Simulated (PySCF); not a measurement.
# HfCl2: the energy surface near the minimum

Aim: map the energy of singlet HfCl2 about its B3LYP minimum, with rigid distortions.

Computed with PySCF 2.14.0. Level: B3LYP, basis Hf def2-SVP with ECP60, Cl def2-SVP, scalar-relativistic core potentials, no spin–orbit coupling, density fitting.

## Step 1: The system as given

3 atoms, charge 0, spin multiplicity 1.

Bond lengths: Hf1–Cl2 2.341 Å, Hf1–Cl3 2.341 Å. Angles: Cl2–Hf1–Cl3 152.9°.

```xyz
3
charge 0 multiplicity 1
Hf    0.0000    0.0000   -0.1459
Cl    2.2755    0.0000    0.4032
Cl   -2.2755    0.0000    0.4032
```

## Step 2: Real-space pictures of the lowest minimum

The plane holds Hf1 at (0.00, 0.00), Cl2 at (2.34, 0.00), Cl3 at (-2.08, 1.07) Å. Columns run from x = -4.05 to 4.65 Å, rows from y = 3.45 (top) to -1.95 Å, in steps of 0.3 Å. Electrons inside core potentials are absent.

Density (cut at 5 e/Å³):

Ten steps from '0' (0.000 e/Å³) to '9' (5.000 e/Å³), finer at the low end (step k begins (100^(k/10) - 1)/99 of the way up):
```
000000000000000000000000000000
000000000000000000000000000000
000000000000000000000000000000
000011121100000000000000000000
000123333211000000000000000000
001235665421111000000000000000
001357777542211111111111000000
012468998753222221122222100000
012468998754444332334443210000
012467998755677643456765421000
001356777656999864567887531000
001235565458911975679998642000
000123333347911985679998642000
000011222236899964567887531000
000000111124677643456765421000
000000000112444322234443210000
000000000012222211122222100000
000000000011111110111111000000
000000000000111000000000000000
```

ELF (0 where the density is under 0.005 e/Å³):

Ten even steps from '0' (0.00) to '9' (0.93):
```
000000000000000000000000000000
000000111000000000000000000000
000123443200000000000000000000
001345666420001200000000000000
013567887642013541000000000000
024689999863114541001121100000
135899668974223531123454320000
146893452984112321246776542000
146891870882123211478888764100
146894233951478611689999975200
136899779825989841795118986310
025689998428900972780883986410
013567876128900982780882986410
001355653006988962695118985310
000123321002687611689999875200
000000000112332100578888753100
000000001355542100367776542000
000000013789986310134554320000
000000005799998620011222100000
```

Highest occupied orbital at -5.89 eV (sign arbitrary; one member if degenerate):

Ten even steps from '0' (-0.58 Å^-3/2) to '9' (0.26 Å^-3/2):
```
666666666667777777666666666666
666666666677777777776666666666
666666666677777777777666666666
666666666677777777777766666666
666666666677777777777766666666
666666666677788877777766666666
666666666667888888777666666666
677766665667889988777666666666
677777695567799988776666666666
677777765555689987766666666666
677777766543257666665566666666
677777766541066235555866666666
677777776653166014556767766666
677777777776664235666777777666
677777777788997666667777777666
667777777889999877777777777666
667777777889999887777777777666
667777777888898887777777776666
667777777788888877777777766666
```

Values on the line from Hf1 (at 0) through Cl2 (at 2.341 Å):

| distance (Å) | density (e/Å³) | ELF | electrostatic potential (V) |
| --- | --- | --- | --- |
| -0.82 | 1.53 | 0.762 | 35.5 |
| 0.70 | 2.68 | 0.853 | 54.1 |
| 0.94 | 0.914 | 0.394 | 24.7 |
| 1.17 | 0.6 | 0.315 | 14.6 |
| 1.40 | 0.912 | 0.78 | 14.9 |
| 1.64 | 1.65 | 0.81 | 31.7 |
| 1.87 | 2.55 | 0.109 | 91.2 |
| 2.11 | 41.8 | 0.849 | 343 |
| 2.46 | 178 | 0.524 | 1.1e+03 |
| 2.69 | 7.11 | 0.256 | 164 |
| 2.93 | 1.87 | 0.536 | 51.9 |
| 3.16 | 0.989 | 0.898 | 17.3 |
| 3.39 | 0.396 | 0.855 | 5.71 |
| 3.63 | 0.155 | 0.707 | 1.69 |

Making the fields needed under 0.5 s of wall time on 2 threads of Arm Neoverse V2, shared host.

## Step 3: Breathing scan

One driver script runs all scans and calls PySCF for each point, on a (75, 302) grid.

The run is started by

```sh
$ OMP_NUM_THREADS=2 python axn.py task.json out
```

A rigid scan with B3LYP: all bonds to the central atom are scaled together. Each point starts from its neighbour's orbitals, and energies count from the minimum.

| scale of all bonds to the centre | energy (kJ/mol) | dipole size (D) |
| --- | --- | --- |
| 0.88 | 195.3 | 0.15 |
| 0.92 | 75.5 | 0.33 |
| 0.96 | 16.5 | 0.53 |
| 1.00 | 0.0 | 0.74 |
| 1.04 | 12.7 | 0.96 |
| 1.08 | 45.2 | 1.18 |
| 1.14 | 116.6 | 1.50 |
| 1.22 | 232.2 | 1.91 |
| 1.35 | 426.0 | 2.50 |

The scan took 4.7 s.

## Step 4: Stretching one bond

A rigid scan with B3LYP: the bond from Hf to the last atom (Cl) is scaled and the rest held.

| scale of one bond | energy (kJ/mol) | dipole size (D) |
| --- | --- | --- |
| 0.92 | 34.2 | 1.16 |
| 0.96 | 7.5 | 0.82 |
| 1.00 | 0.0 | 0.74 |
| 1.05 | 8.7 | 1.08 |
| 1.12 | 41.0 | 1.86 |
| 1.20 | 91.7 | 2.81 |
| 1.35 | 193.9 | 4.58 |
| 1.55 | 310.3 | 6.64 |
| 1.80 | 412.0 | 8.40 |
| 2.20 | 495.2 | 9.61 |

The scan took 13 s.

A restricted determinant lies too high at long bonds, where the pair should uncouple.

## Step 5: Bending curve

A rigid scan with B3LYP: the Cl–Hf–Cl angle changes, with bonds held.

| bond angle (°) | energy (kJ/mol) | dipole size (D) |
| --- | --- | --- |
| 80 | 105.5 | 2.58 |
| 90 | 69.2 | 2.19 |
| 100 | 46.4 | 1.94 |
| 110 | 29.6 | 1.72 |
| 120 | 16.9 | 1.50 |
| 130 | 7.7 | 1.28 |
| 140 | 2.2 | 1.05 |
| 150 | 0.1 | 0.81 |
| 160 | 0.4 | 0.56 |
| 170 | 1.5 | 0.28 |
| 180 | 2.1 | 0.00 |

The scan took 6.1 s.


## Step 6: Results

```
            quantity        value
all bonds 4 % longer  12.7 kJ/mol
one bond 20 % longer  91.7 kJ/mol
```

What this shows: Shortening all bonds by 4 % costs 16.5 kJ/mol and lengthening them 12.7: the wall is steeper on the short side. Whether spin polarisation would lower the closed shell was not checked. A two-component treatment could change these values noticeably.
